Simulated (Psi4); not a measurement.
# CH4F2Si (SMILES C[SiH](F)F) at r2SCAN/cc-pVDZ

What is the energy change on altering one bond length of CH4F2Si at r2SCAN/cc-pVDZ? 

Program for the calculation: Psi4 1.11.

1 further run of the same task is left out (set aside as unsound or not needed).

## Step 1: The system as given

CH4F2Si has 8 atoms, charge 0, and is taken as a singlet. As SMILES, `C[SiH](F)F`. Geometry: relaxed at PBE0-D4/def2-TZVP.

Bond lengths: C1–Si2 1.840 Å, Si2–F3 1.591 Å, Si2–F4 1.591 Å, C1–H5 1.092 Å, C1–H6 1.093 Å, C1–H7 1.093 Å, Si2–H8 1.477 Å. Some angles: C1–Si2–F3 109.8°, C1–Si2–F4 109.8°, F3–Si2–F4 106.8°, C1–Si2–H8 114.8°, F3–Si2–H8 107.6°, F4–Si2–H8 107.6°, Si2–C1–H5 110.7°, Si2–C1–H6 110.6°, Si2–C1–H7 110.6°, H5–C1–H6 108.3°.

## Step 2: Energy and gradient at r2SCAN/cc-pVDZ

The input, input.inp:

```
memory 2200 mb

molecule system {
  0 1
  C     -0.387100     0.881700    -0.174700
  Si     0.329300    -0.775200     0.180600
  F      1.916300    -0.678300     0.226700
  F     -0.035400    -1.783900    -0.994000
  H     -0.013400     1.269000    -1.125400
  H     -0.122700     1.591000     0.613300
  H     -1.476800     0.824400    -0.231400
  H     -0.118100    -1.385700     1.449000
  units angstrom
  symmetry c1
}

set {
  basis                cc-pVDZ
  puream               true
  e_convergence        1e-09
  d_convergence        1e-08
  scf_type             pk
  dft_radial_points    99
  dft_spherical_points 590
}

E = gradient("r2scan")
print_variables()
```

Command:

```bash
psi4 -i input.inp -o input.out -n 1
```

input.out:

```text
[...]
  Running in c1 symmetry.
[...]
  Nuclear repulsion =  183.047944540804366
[...]
  Multiplicity = 1
[...]
  Nalpha       = 21
  Nbeta        = 21
[...]
    Number of basis functions: 80
[...]
   @RKS iter   1:  -529.40602687683383   -2.50556e-01   9.81154e-03 ADIIS/DIIS
[...]
   @RKS iter  12:  -529.68322970697534   -3.41061e-13   2.34061e-09 DIIS
[...]
    Orbital Energies [Eh]
    ---------------------
    Doubly Occupied:
       1A    -65.917786     2A    -24.495138     3A    -24.495128
       4A    -10.048549     5A     -5.278916     6A     -3.624023
       7A     -3.621287     8A     -3.617685     9A     -1.161554
      10A     -1.143122    11A     -0.689284    12A     -0.517838
      13A     -0.446140    14A     -0.433762    15A     -0.416922
      16A     -0.396346    17A     -0.386033    18A     -0.376484
      19A     -0.364352    20A     -0.358277    21A     -0.298730
[...]
  @RKS Final Energy:  -529.68322970697534
   => Energetics <=
    Nuclear Repulsion Energy =            183.0479445408043659
    One-Electron Energy =               -1097.9358041502609922
    Two-Electron Energy =                 433.9965416564845100
    DFT Exchange-Correlation Energy =     -48.7919117540032445
    Empirical Dispersion Energy =           0.0000000000000000
    VV10 Nonlocal Energy =                  0.0000000000000000
    Total Energy =                       -529.6832297069753395
[...]
 Multipole Moments:
 ------------------------------------------------------------------------------------
     Multipole            Electronic (a.u.)      Nuclear  (a.u.)        Total (a.u.)
 ------------------------------------------------------------------------------------
 L = 1.  Multiply by 2.5417464519 to convert [e a0] to [Debye]
 Dipole X            :          3.7690959           -4.2762117           -0.5071157
 Dipole Y            :         -5.1160521            5.7380870            0.6220350
 Dipole Z            :         -1.3925407            1.6399405            0.2473998
 Magnitude           :                                                    0.8398217
[...]
  -Total Gradient:
     Atom            X                  Y                   Z
    ------   -----------------  -----------------  -----------------
       1       -0.000397022781     0.001181336369    -0.000434315244
       2        0.024798482324    -0.018098553978    -0.023228014640
       3       -0.037150080079    -0.002484378589    -0.001150449110
       4        0.008730144374     0.023495424978     0.027526716522
       5       -0.002111996224    -0.002090195430     0.005270375020
       6       -0.001343860049    -0.003935285465    -0.004229515223
       7        0.005927000290     0.000181025527     0.000299960962
       8        0.001397443817     0.001768967279    -0.003831945587
[...]
```

Run time: 32 s. Hardware: 1 thread of Intel Xeon 6975P-C (Granite Rapids), shared host; peak memory 1.4 GiB.

## Step 3: The distorted shape: a single-point energy at r2SCAN/cc-pVDZ

The input, ch4f2si.json:

```json
{
  "schema_name": "qcschema_input",
  "schema_version": 1,
  "molecule": {
    "schema_name": "qcschema_molecule",
    "schema_version": 2,
    "symbols": ["C", "Si", "F", "F", "H", "H", "H", "H"],
    "geometry": [-1.13764347, 2.6054769, -0.53155728, 0.62228681, -1.46491569, 0.34128454, 3.62128217, -1.28180123, 0.42840091, -0.0668963, -3.37108243, -1.87838777, -0.43145282, 3.33736783, -2.32811991, -0.63799989, 3.94585964, 0.9575469, -3.19687803, 2.49719559, -0.63870475, -0.22317666, -2.61859349, 2.73821315],
    "molecular_charge": 0,
    "molecular_multiplicity": 1,
    "fix_symmetry": "c1",
    "fix_com": true,
    "fix_orientation": true
  },
  "driver": "energy",
  "model": {
    "method": "r2scan",
    "basis": "cc-pVDZ"
  },
  "keywords": {
    "reference": "rks",
    "puream": true,
    "e_convergence": 1e-09,
    "d_convergence": 1e-08,
    "scf_type": "pk",
    "dft_radial_points": 99,
    "dft_spherical_points": 590,
    "scf_properties": ["DIPOLE", "WIBERG_LOWDIN_INDICES", "QUADRUPOLE"]
  }
}
```

Command:

```bash
psi4 --qcschema ch4f2si.json -n 1 --memory 2200MB
```

stdout:

```text
[...]
  Running in c1 symmetry.
[...]
  Nuclear repulsion =  171.564865420333319
[...]
  Multiplicity = 1
[...]
  Nalpha       = 21
  Nbeta        = 21
[...]
    Number of basis functions: 80
[...]
   @RKS iter   1:  -529.33614916169256   -4.63816e-01   9.75361e-03 DIIS/ADIIS
[...]
   @RKS iter  11:  -529.63179101921048   -1.70530e-12   3.57294e-09 DIIS
[...]
    Orbital Energies [Eh]
    ---------------------
    Doubly Occupied:
       1A    -65.948626     2A    -24.509812     3A    -24.509802
       4A    -10.063383     5A     -5.304471     6A     -3.649368
       7A     -3.646890     8A     -3.644055     9A     -1.174700
      10A     -1.156305    11A     -0.649464    12A     -0.531492
      13A     -0.456010    14A     -0.440116    15A     -0.423792
      16A     -0.392814    17A     -0.381828    18A     -0.369306
      19A     -0.366098    20A     -0.362366    21A     -0.266733
[...]
  @RKS Final Energy:  -529.63179101921048
   => Energetics <=
    Nuclear Repulsion Energy =            171.5648654203333194
    One-Electron Energy =               -1074.6305679301046894
    Two-Electron Energy =                 422.0921008603220912
    DFT Exchange-Correlation Energy =     -48.6581893697611392
    Empirical Dispersion Energy =           0.0000000000000000
    VV10 Nonlocal Energy =                  0.0000000000000000
    Total Energy =                       -529.6317910192104819
[...]
 Multipole Moments:
 ------------------------------------------------------------------------------------
     Multipole            Electronic (a.u.)      Nuclear  (a.u.)        Total (a.u.)
 ------------------------------------------------------------------------------------
 L = 1.  Multiply by 2.5417464519 to convert [e a0] to [Debye]
 Dipole X            :        -29.7691172           29.3861199           -0.3829972
 Dipole Y            :         39.9035119          -39.5900816            0.3134303
 Dipole Z            :         11.0607976          -10.7323065            0.3284911
 Magnitude           :                                                    0.5939965
 L = 2.  Multiply by 1.3450342976 to convert [e a0^2] to [Debye ang]
 Quadrupole XX       :       -166.1453861          142.1132376          -24.0321485
 Quadrupole XY       :         81.7861512          -81.6494452            0.1367060
[...]
```

The result, in JSON:

```text
{
 "driver": "energy",
 "model": {
  "method": "r2scan",
  "basis": "cc-pVDZ"
 },
 "success": true,
 "return_result": -529.6317910192105,
 "properties": {
  "calcinfo_nbasis": 80,
  "calcinfo_nmo": 80,
  "calcinfo_nalpha": 21,
  "calcinfo_nbeta": 21,
  "calcinfo_natom": 8,
  "nuclear_repulsion_energy": 171.56486542033332,
  "return_energy": -529.6317910192105,
  "scf_one_electron_energy": -1074.6305679301047,
  "scf_two_electron_energy": 422.0921008603221,
  "scf_xc_energy": -48.65818936976114,
  "scf_dipole_moment": [-0.3829972306185212, 0.3134302740319441, 0.32849109592753756],
  "scf_total_energy": -529.6317910192105,
  "scf_iterations": 11
 }
}
```

Wall time 23 s (1 thread of Intel Xeon 6975P-C (Granite Rapids), shared host); peak memory 1.4 GiB.

## Step 4: Results

Level: r2SCAN/cc-pVDZ.

| quantity | value |
| --- | --- |
| first shape: total energy | -529.68323 Eh |
| first shape: dipole moment | 2.13 D |
| first shape: HOMO energy | -8.13 eV |
| first shape: LUMO energy | 1.13 eV |
| first shape: HOMO–LUMO gap | 9.26 eV |
| first shape: largest force on an atom | 1.980 eV/Å |
| distorted shape: total energy | -529.63179 Eh |
| distorted shape: dipole moment | 1.51 D |
| distorted shape: HOMO energy | -7.26 eV |
| distorted shape: LUMO energy | -0.63 eV |
| distorted shape: HOMO–LUMO gap | 6.62 eV |
| energy change with the C1–Si2 bond stretched from 1.840 to 2.392 Å | 1.400 eV |

What this shows: With the C1–Si2 bond stretched from 1.840 to 2.392 Å the energy rises by 1.40 eV (135 kJ/mol). The first shape isn't relaxed at this level, so the change isn't measured from a minimum. The largest force (first shape) is 1.98 eV/Å: the shape isn't a stationary point for this species at this level.
